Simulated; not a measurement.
# ZrGa3: the cost of one run

Method: DFT PBE, scalar-relativistic, plane waves, PAW.

17 further runs of the same task are left out: 17 set aside as unsound or not needed.

## 1. Starting point

The structure is tetragonal, space group I4/mmm (No. 139). The conventional cell has a = 3.917 Å, b = 3.917 Å, c = 9.180 Å, α = 90.00°, β = 90.00°, γ = 90.00°. Around Zr (site symmetry 4/mmm) lie 12 Ga at 2.77 to 3.02 Å. Ga (site symmetry 4/mmm) is surrounded by 4 Zr at 2.77 Å and 8 Ga at 3.02 Å. Ga (site symmetry -4m2) is surrounded by 8 Ga at 2.77 to 3.02 Å and 4 Zr at 3.02 Å.

As a file:

```
Zr Ga
1.0
    -1.95838    1.95838    4.59003
     1.95838   -1.95838    4.59003
     1.95838    1.95838   -4.59003
Zr Ga
1 3
Direct
  0.00000 0.00000 0.00000
  0.50000 0.50000 0.00000
  0.75000 0.25000 0.50000
  0.25000 0.75000 0.50000
```

This cell was relaxed beforehand with the same method: volume 17.60 Å³/atom, gap on the mesh none (metal).

## 2. The scan

The energy is mapped over the lattice constants a and c of the conventional cell.

- lattice constant a (and b): 7 values from 3.799 to 4.034 Å
- lattice constant c: 7 values from 8.721 to 9.639 Å

Nothing else is relaxed (symmetry fixes all fractional coordinates). Energies count from the relaxed crystal. Points are written as (first, second).

## 3. Grid point (3.917 Å, 8.721 Å)

input.yaml reads:

```yaml
crystal:
  lattice:
    - [-1.9583753774, 1.9583753774, 4.36055]
    - [1.9583753774, -1.9583753774, 4.36055]
    - [1.9583753774, 1.9583753774, -4.36055]
  atoms:
    - { symbol: Zr, position: [0.0, 0.0, 0.0] }
    - { symbol: Ga, position: [0.5, 0.5, 0.0] }
    - { symbol: Ga, position: [0.75, 0.25, 0.5] }
    - { symbol: Ga, position: [0.25, 0.75, 0.5] }
basis:
  ecutwfc: 420
kpoints:
  mp_grid: { grid: [14, 14, 14] }
hamiltonian:
  xc: pbe
  pseudopotentials: { kind: paw }
scf:
  occupations: { method: gaussian, width: 0.15 }
output:
  forces: true
  stress: true
  eigenvalues: true
```

Command:

```bash
$ dft run input.yaml --threads 2 --pin off --max-ram 4096MiB --backend cpu --events-out ev --progress --plain --runs-dir out
```

What time and memory should one allow on 2 threads of Arm Neoverse N1, shared host?

About 24 s, with a peak of 0.63 GiB.
